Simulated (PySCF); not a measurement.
# [La(C4H4)2]−: forces at shaken geometries

How stiff is [La(C4H4)2]−? Its atoms are displaced at random by several amounts. The species was built from a template and needn't be a known compound.

Program: PySCF 2.14.0. Level of theory: TPSS, La lcecp-1-SVP with ECP46, C def2-SVP, H def2-SVP; scalar-relativistic core potentials, no spin–orbit coupling. These are calculated values, not measurements.

1 further run of the same task is left out (for a known fault of the program).

## (1) The starting structure

17 atoms, charge -1, spin multiplicity 1.

Bond lengths: La1–C2 2.738 Å, La1–C3 2.738 Å, La1–C4 2.738 Å, La1–C5 2.738 Å, La1–C10 2.738 Å, La1–C11 2.738 Å, La1–C12 2.738 Å, La1–C13 2.738 Å, C2–C3 1.465 Å, C2–C5 1.465 Å, C2–H6 1.097 Å, C3–C4 1.465 Å, C3–H7 1.097 Å, C4–C5 1.465 Å, C4–H8 1.097 Å, C5–H9 1.097 Å, C10–C11 1.465 Å, C10–C13 1.465 Å and more. Angles: C2–La1–C3 31.0°, C2–La1–C4 44.5°, C2–La1–C5 31.0°, C2–La1–C10 137.1°, C2–La1–C11 158.2°, C2–La1–C12 168.8°, C2–La1–C13 141.7°, C3–La1–C4 31.0°, C3–La1–C5 44.5°, C3–La1–C10 158.2°, C3–La1–C11 168.8°, C3–La1–C12 141.7°, C3–La1–C13 137.1°, C4–La1–C5 31.0°, C4–La1–C10 168.8°, C4–La1–C11 141.7°, C4–La1–C12 137.1°, C4–La1–C13 158.2° and more.

As a file:

| atom | x (Å) | y (Å) | z (Å) |
| --- | --- | --- | --- |
| La1 | 0.0000 | 0.0000 | 0.0000 |
| C2 | 1.0003 | 0.2683 | 2.5343 |
| C3 | -0.2683 | 1.0003 | 2.5343 |
| C4 | -1.0003 | -0.2683 | 2.5343 |
| C5 | 0.2683 | -1.0003 | 2.5343 |
| H6 | 2.0427 | 0.5481 | 2.7285 |
| H7 | -0.5481 | 2.0427 | 2.7285 |
| H8 | -2.0427 | -0.5481 | 2.7285 |
| H9 | 0.5481 | -2.0427 | 2.7285 |
| C10 | 1.0003 | -0.2683 | -2.5343 |
| C11 | -0.2683 | -1.0003 | -2.5343 |
| C12 | -1.0003 | 0.2683 | -2.5343 |
| C13 | 0.2683 | 1.0003 | -2.5343 |
| H14 | 2.0427 | -0.5481 | -2.7285 |
| H15 | -0.5481 | -2.0427 | -2.7285 |
| H16 | -2.0427 | 0.5481 | -2.7285 |
| H17 | 0.5481 | 2.0427 | -2.7285 |

Formal oxidation states: La +3. The 4f shell is empty and lies in the core potential. An earlier session relaxed this geometry at TPSS, La lcecp-1-SVP with ECP46, C def2-SVP, H def2-SVP (singlet, point group D4).

Its energy there is -340.965709 Eh.

## (2) Atoms moved at random, σ = 0.03 Å

run.py (the lines that set the calculation) reads:

```python
mol = gto.M(atom='''
La    -0.02563     0.03667    -0.01222
C      1.01276     0.29676     2.51808
C     -0.27974     0.91014     2.56448
C     -1.00883    -0.24672     2.50477
C      0.26827    -0.95756     2.56872
H      2.05474     0.55476     2.73544
H     -0.54179     2.06040     2.66970
H     -2.04220    -0.53949     2.69950
H      0.57269    -2.08886     2.76661
C      1.02112    -0.20678    -2.50680
C     -0.28368    -0.95531    -2.52465
C     -0.99848     0.18671    -2.55010
C      0.21098     0.94405    -2.52326
H      2.06064    -0.56544    -2.74353
H     -0.52384    -2.02211    -2.71327
H     -2.03603     0.54751    -2.72106
H      0.53902     2.04527    -2.73240''',
    basis={'La': 'lcecp-1-SVP', 'C': 'def2-SVP', 'H': 'def2-SVP'},
    ecp={'La': 'lcecp-1-SVP'},
    charge=-1, spin=0)
mf = dft.RKS(mol, xc='TPSS')
mf.grids.atom_grid = (50, 194)  # f atoms: unpruned, at least (60, 302)
mf = mf.density_fit()  # fitting sets: La AutoAux, C def2-universal-JKFIT, H def2-universal-JKFIT
mf.conv_tol = 1e-08; mf.max_cycle = 55
mf.kernel(dm0)  # dm0: the density of the relaxed state
```

Command:

```
$ OMP_NUM_THREADS=4 python run.py
```

The program printed:

```text
init E= -340.962254177783
  HOMO = -0.00453736880870181  LUMO = 0.0313052478624146  gap/eV = 0.97533
cycle= 1 E= -340.916004660366  delta_E= 0.0462  |g|= 0.167  |ddm|= 0.924
  HOMO = 0.066644327631936  LUMO = 0.0769684249586149  gap/eV = 0.28093
cycle= 2 E= -340.888569228937  delta_E= 0.0274  |g|= 0.347  |ddm|=  1.1
  HOMO = 0.0498411028570942  LUMO = 0.0751819622277647  gap/eV = 0.68956
cycle= 3 E= -340.923527784313  delta_E= -0.035  |g|= 0.0725  |ddm|= 0.789
  HOMO = 0.0471877175222186  LUMO = 0.0722997270041663  gap/eV = 0.68333
cycle= 4 E= -340.924934873913  delta_E= -0.00141  |g|= 0.0252  |ddm|= 0.186
  HOMO = 0.0474930290862829  LUMO = 0.0726006528025351  gap/eV = 0.68321
cycle= 5 E= -340.925105660508  delta_E= -0.000171  |g|= 0.00588  |ddm|= 0.0505
  HOMO = 0.0473184261501096  LUMO = 0.0727398393015104  gap/eV = 0.69175
cycle= 6 E= -340.925113485177  delta_E= -7.82e-06  |g|= 0.00282  |ddm|= 0.0158
  HOMO = 0.0473366648782267  LUMO = 0.0726776175367654  gap/eV = 0.68956
cycle= 7 E= -340.925115946426  delta_E= -2.46e-06  |g|= 0.000664  |ddm|= 0.00671
  HOMO = 0.0473030467405735  LUMO = 0.0726578734316909  gap/eV = 0.68994
cycle= 8 E= -340.925116048411  delta_E= -1.02e-07  |g|= 0.00034  |ddm|= 0.00227
  HOMO = 0.0473074681798131  LUMO = 0.0726612156875621  gap/eV = 0.68991
cycle= 9 E= -340.925116082214  delta_E= -3.38e-08  |g|= 0.000106  |ddm|= 0.000817
  HOMO = 0.0473122586708659  LUMO = 0.0726660441076277  gap/eV = 0.68991
cycle= 10 E= -340.925116085472  delta_E= -3.26e-09  |g|= 2.62e-05  |ddm|= 0.000235
  HOMO = 0.0473084940125439  LUMO = 0.0726632254661528  gap/eV = 0.68994
Extra cycle  E= -340.925116084766  delta_E= 7.06e-10  |g|= 5.63e-05  |ddm|= 0.00023
converged SCF energy = -340.925116084766
```

Wall time 9.8 s (4 threads of AMD EPYC 9R45 (Zen 5), shared host).

Result: E = -340.925116 Eh (+1.105 eV from the relaxed state), HOMO 1.29 eV, LUMO 1.98 eV, Mulliken charge on La1 +0.57 e, largest force component 7.259 eV/Å. The large-core potential holds the 4f shell empty. The gap is small, and the closed shell wasn't tested for a lower spin-broken solution. The highest filled level lies above zero; it isn't the detachment energy.

| atom | Fx | Fy | Fz (eV/Å) |
| --- | --- | --- | --- |
| La1 | 0.145 | -0.018 | 0.393 |
| C2 | 0.324 | -0.830 | 0.087 |
| C3 | 0.429 | 7.259 | 0.166 |
| C4 | -1.184 | -2.867 | 0.334 |
| C5 | 0.956 | -3.947 | -0.310 |
| H6 | -0.153 | 0.170 | 0.078 |
| H7 | 0.202 | -1.955 | -0.228 |
| H8 | -0.084 | 0.045 | 0.058 |
| H9 | -0.607 | 2.151 | -0.346 |
| C10 | 0.667 | -3.025 | 0.126 |
| C11 | 2.667 | -5.213 | -0.049 |
| C12 | -3.313 | 4.195 | -0.400 |
| C13 | 1.311 | 5.146 | -0.571 |
| H14 | -0.850 | 0.653 | 0.117 |
| H15 | 0.038 | 0.302 | 0.075 |
| H16 | 0.325 | -0.532 | 0.139 |
| H17 | -0.874 | -1.533 | 0.331 |

## (3) Atoms moved at random, σ = 0.06 Å

run.py (the lines that set the calculation) reads:

```python
mol = gto.M(atom='''
La     0.00950     0.03050    -0.02084
C      0.93588     0.32501     2.55651
C     -0.27775     1.12335     2.53069
C     -0.92304    -0.24395     2.51432
C      0.28203    -1.00803     2.53429
H      2.03076     0.37615     2.76514
H     -0.60441     2.00237     2.70681
H     -2.10312    -0.55704     2.66560
H      0.54644    -2.15375     2.71730
C      0.97934    -0.13987    -2.50594
C     -0.35995    -1.01476    -2.51943
C     -0.99128     0.24695    -2.55725
C      0.29022     0.98042    -2.36373
H      2.08873    -0.59768    -2.73328
H     -0.47627    -2.00719    -2.80053
H     -1.95877     0.60700    -2.73608
H      0.53169     2.03051    -2.75355''',
    basis={'La': 'lcecp-1-SVP', 'C': 'def2-SVP', 'H': 'def2-SVP'},
    ecp={'La': 'lcecp-1-SVP'},
    charge=-1, spin=0)
mf = dft.RKS(mol, xc='TPSS')
mf.grids.atom_grid = (50, 194)  # f atoms: unpruned, at least (60, 302)
mf = mf.density_fit()  # fitting sets: La AutoAux, C def2-universal-JKFIT, H def2-universal-JKFIT
mf.conv_tol = 1e-08; mf.max_cycle = 55
mf.kernel(dm0)  # dm0: the density of the relaxed state
```

Command:

```
$ OMP_NUM_THREADS=4 python run.py
```

The program printed:

```text
init E= -340.899061418224
  HOMO = 0.0054332115269613  LUMO = 0.0404654684049797  gap/eV = 0.95328
cycle= 1 E= -340.832230123657  delta_E= 0.0668  |g|= 0.336  |ddm|= 1.54
  HOMO = 0.0659372974454655  LUMO = 0.078343989750131  gap/eV = 0.33760
cycle= 2 E= -340.626354765132  delta_E= 0.206  |g|= 0.867  |ddm|= 2.48
  HOMO = 0.0515815027575304  LUMO = 0.0770661948399827  gap/eV = 0.69347
cycle= 3 E= -340.864737326811  delta_E= -0.238  |g|= 0.119  |ddm|= 2.06
  HOMO = 0.0491802651362381  LUMO = 0.0738774061843166  gap/eV = 0.67204
cycle= 4 E= -340.867528868722  delta_E= -0.00279  |g|= 0.0714  |ddm|= 0.435
  HOMO = 0.0489263726938898  LUMO = 0.0735439456460308  gap/eV = 0.66988
cycle= 5 E= -340.868763169629  delta_E= -0.00123  |g|= 0.0325  |ddm|= 0.203
  HOMO = 0.0489223314255653  LUMO = 0.0742386276384133  gap/eV = 0.68889
cycle= 6 E= -340.869060653259  delta_E= -0.000297  |g|= 0.0101  |ddm|= 0.0772
  HOMO = 0.0489606682179318  LUMO = 0.0742252275132353  gap/eV = 0.68748
cycle= 7 E= -340.869083223613  delta_E= -2.26e-05  |g|= 0.00508  |ddm|= 0.0244
  HOMO = 0.048972847642494  LUMO = 0.0741741397093064  gap/eV = 0.68576
cycle= 8 E= -340.86909088031  delta_E= -7.66e-06  |g|= 0.000778  |ddm|= 0.00977
  HOMO = 0.0489444913591246  LUMO = 0.0741602553559613  gap/eV = 0.68616
cycle= 9 E= -340.869091051462  delta_E= -1.71e-07  |g|= 0.000254  |ddm|= 0.00278
  HOMO = 0.0489562385243616  LUMO = 0.0741721666491849  gap/eV = 0.68616
cycle= 10 E= -340.86909106842  delta_E= -1.7e-08  |g|= 0.000129  |ddm|= 0.000777
  HOMO = 0.0489549304061807  LUMO = 0.0741728283092517  gap/eV = 0.68621
cycle= 11 E= -340.869091072738  delta_E= -4.32e-09  |g|= 4.24e-05  |ddm|= 0.000287
  HOMO = 0.048951090713933  LUMO = 0.0741679410561476  gap/eV = 0.68619
Extra cycle  E= -340.869091070452  delta_E= 2.29e-09  |g|= 9.58e-05  |ddm|= 0.000339
converged SCF energy = -340.869091070452
```

Wall time 10 s (4 threads of AMD EPYC 9R45 (Zen 5), shared host).

Result: E = -340.869091 Eh (+2.629 eV from the relaxed state), HOMO 1.33 eV, LUMO 2.02 eV, Mulliken charge on La1 +0.58 e, largest force component 9.403 eV/Å. The large-core potential holds the 4f shell empty. The gap is small, and the closed shell wasn't tested for a lower spin-broken solution. The highest filled level lies above zero; it isn't the detachment energy.

| atom | Fx | Fy | Fz (eV/Å) |
| --- | --- | --- | --- |
| La1 | -0.045 | -0.324 | 1.377 |
| C2 | 3.136 | -1.235 | -0.069 |
| C3 | 1.987 | -9.403 | -1.508 |
| C4 | -5.216 | 0.131 | 0.335 |
| C5 | 0.401 | -0.483 | 0.392 |
| H6 | -0.376 | 0.927 | -0.037 |
| H7 | -2.207 | 6.693 | 1.445 |
| H8 | 2.579 | 0.677 | -0.335 |
| H9 | -0.418 | 2.601 | -0.365 |
| C10 | 4.191 | -9.169 | -0.825 |
| C11 | 4.022 | 2.829 | 0.265 |
| C12 | 0.660 | 1.335 | 0.740 |
| C13 | -3.431 | 6.389 | -2.031 |
| H14 | -2.376 | 1.604 | 0.675 |
| H15 | -0.686 | -2.120 | -0.583 |
| H16 | -1.947 | 0.588 | -0.199 |
| H17 | -0.273 | -1.039 | 0.725 |

## (4) Atoms moved at random, σ = 0.1 Å

run.py (the lines that set the calculation) reads:

```python
mol = gto.M(atom='''
La    -0.05733    -0.02420     0.04790
C      0.91320     0.36490     2.55217
C     -0.19257     1.00357     2.47172
C     -0.98665    -0.40672     2.69796
C      0.17144    -1.03423     2.47022
H      2.13184     0.67606     2.62824
H     -0.43079     2.07396     2.77234
H     -1.98724    -0.47296     2.70168
H      0.56499    -1.94665     2.58187
C      0.90387    -0.41751    -2.68680
C     -0.24715    -0.95523    -2.62394
C     -1.11187     0.15892    -2.31722
C      0.28291     1.05653    -2.47479
H      2.09490    -0.58041    -2.92488
H     -0.46643    -2.15025    -2.61807
H     -2.13461     0.52144    -2.58011
H      0.55150     2.13278    -2.69827''',
    basis={'La': 'lcecp-1-SVP', 'C': 'def2-SVP', 'H': 'def2-SVP'},
    ecp={'La': 'lcecp-1-SVP'},
    charge=-1, spin=0)
mf = dft.RKS(mol, xc='TPSS')
mf.grids.atom_grid = (50, 194)  # f atoms: unpruned, at least (60, 302)
mf = mf.density_fit()  # fitting sets: La AutoAux, C def2-universal-JKFIT, H def2-universal-JKFIT
mf.conv_tol = 1e-08; mf.max_cycle = 55
mf.kernel(dm0)  # dm0: the density of the relaxed state
```

Command:

```
$ OMP_NUM_THREADS=4 python run.py
```

The program printed:

```text
init E= -340.815261097559
  HOMO = -0.0268659006958263  LUMO = 0.00496540757813607  gap/eV = 0.86617
cycle= 1 E= -340.750313165576  delta_E= 0.0649  |g|= 0.417  |ddm|= 2.19
  HOMO = 0.0719327764310004  LUMO = 0.0887542529898629  gap/eV = 0.45774
cycle= 2 E= -339.706109004841  delta_E= 1.04  |g|= 1.55  |ddm|= 4.59
  HOMO = 0.077233754057038  LUMO = 0.0818522269403774  gap/eV = 0.12568
cycle= 3 E= -340.768607585669  delta_E= -1.06  |g|= 0.323  |ddm|=  4.3
  HOMO = 0.0530731268283517  LUMO = 0.0724944678904489  gap/eV = 0.52848
cycle= 4 E= -340.800939491915  delta_E= -0.0323  |g|= 0.121  |ddm|= 0.757
  HOMO = 0.0544639703693583  LUMO = 0.0693518286484043  gap/eV = 0.40512
cycle= 5 E= -340.802810187861  delta_E= -0.00187  |g|= 0.0972  |ddm|= 0.464
  HOMO = 0.0565839944985154  LUMO = 0.0726977869241185  gap/eV = 0.43848
cycle= 6 E= -340.805267215381  delta_E= -0.00246  |g|= 0.0412  |ddm|= 0.286
  HOMO = 0.0548373901459467  LUMO = 0.0722304914380878  gap/eV = 0.47329
cycle= 7 E= -340.80571217925  delta_E= -0.000445  |g|= 0.0171  |ddm|= 0.112
  HOMO = 0.0547923417205336  LUMO = 0.0716154148545449  gap/eV = 0.45778
cycle= 8 E= -340.805801745805  delta_E= -8.96e-05  |g|= 0.00383  |ddm|= 0.0422
  HOMO = 0.0548959620014013  LUMO = 0.0717213187237551  gap/eV = 0.45784
cycle= 9 E= -340.805806373533  delta_E= -4.63e-06  |g|= 0.00186  |ddm|= 0.0104
  HOMO = 0.054833643702672  LUMO = 0.0717389097180554  gap/eV = 0.46002
cycle= 10 E= -340.805807379719  delta_E= -1.01e-06  |g|= 0.000608  |ddm|= 0.00587
  HOMO = 0.0548199759383134  LUMO = 0.0717143018292443  gap/eV = 0.45972
cycle= 11 E= -340.805807484028  delta_E= -1.04e-07  |g|= 0.000343  |ddm|= 0.00236
  HOMO = 0.0547967475833957  LUMO = 0.0717076099228144  gap/eV = 0.46017
cycle= 12 E= -340.805807515645  delta_E= -3.16e-08  |g|= 0.000143  |ddm|= 0.00105
  HOMO = 0.0548035035555241  LUMO = 0.0717079924133728  gap/eV = 0.45999
cycle= 13 E= -340.805807522749  delta_E= -7.1e-09  |g|= 4.1e-05  |ddm|= 0.000424
  HOMO = 0.0548034678448879  LUMO = 0.0717102835632648  gap/eV = 0.46006
Extra cycle  E= -340.805807520794  delta_E= 1.95e-09  |g|= 9.28e-05  |ddm|= 0.000341
converged SCF energy = -340.805807520794
```

It took 11 s on 4 threads of AMD EPYC 9R45 (Zen 5), shared host.

Read off: E = -340.805808 Eh (+4.351 eV from the relaxed state), HOMO 1.49 eV, LUMO 1.95 eV, Mulliken charge on La1 +0.59 e, largest force component 10.173 eV/Å. The large-core potential holds the 4f shell empty. The gap is small, and the closed shell wasn't tested for a lower spin-broken solution. The highest filled level lies above zero; it isn't the detachment energy.

| atom | Fx | Fy | Fz (eV/Å) |
| --- | --- | --- | --- |
| La1 | 0.100 | 0.314 | -0.975 |
| C2 | 10.173 | -6.491 | 0.107 |
| C3 | -9.229 | 3.691 | 1.268 |
| C4 | 0.276 | 6.231 | -0.763 |
| C5 | 4.962 | 3.312 | -0.042 |
| H6 | -3.099 | -0.747 | -0.293 |
| H7 | 0.001 | -0.965 | -0.317 |
| H8 | -4.235 | -1.008 | 0.080 |
| H9 | 1.467 | -4.163 | 0.627 |
| C10 | 9.323 | 7.323 | -0.926 |
| C11 | -7.364 | -7.533 | 0.062 |
| C12 | 1.005 | 2.653 | -0.251 |
| C13 | -0.668 | -2.699 | 1.308 |
| H14 | -3.092 | -0.374 | 0.677 |
| H15 | 0.152 | 2.276 | 0.027 |
| H16 | 0.541 | -0.656 | -0.304 |
| H17 | -0.313 | -1.163 | -0.285 |

## (5) The displacements side by side

| σ (Å) | energy rise (eV) | harmonic estimate −½ F·u (eV) | largest force component (eV/Å) |
| --- | --- | --- | --- |
| 0.03 | 1.105 | 1.123 | 7.26 |
| 0.06 | 2.629 | 2.662 | 9.40 |
| 0.1 | 4.351 | 4.336 | 10.17 |

Every displacement raises the energy. For a harmonic well the rise equals −½ F·u; the two differ by at most 2 % here (a move with σ = 0.03 Å), from anharmonicity, the grid and the small forces left at the relaxed point. The bases are small and lack diffuse functions. Spin–orbit coupling is left out.
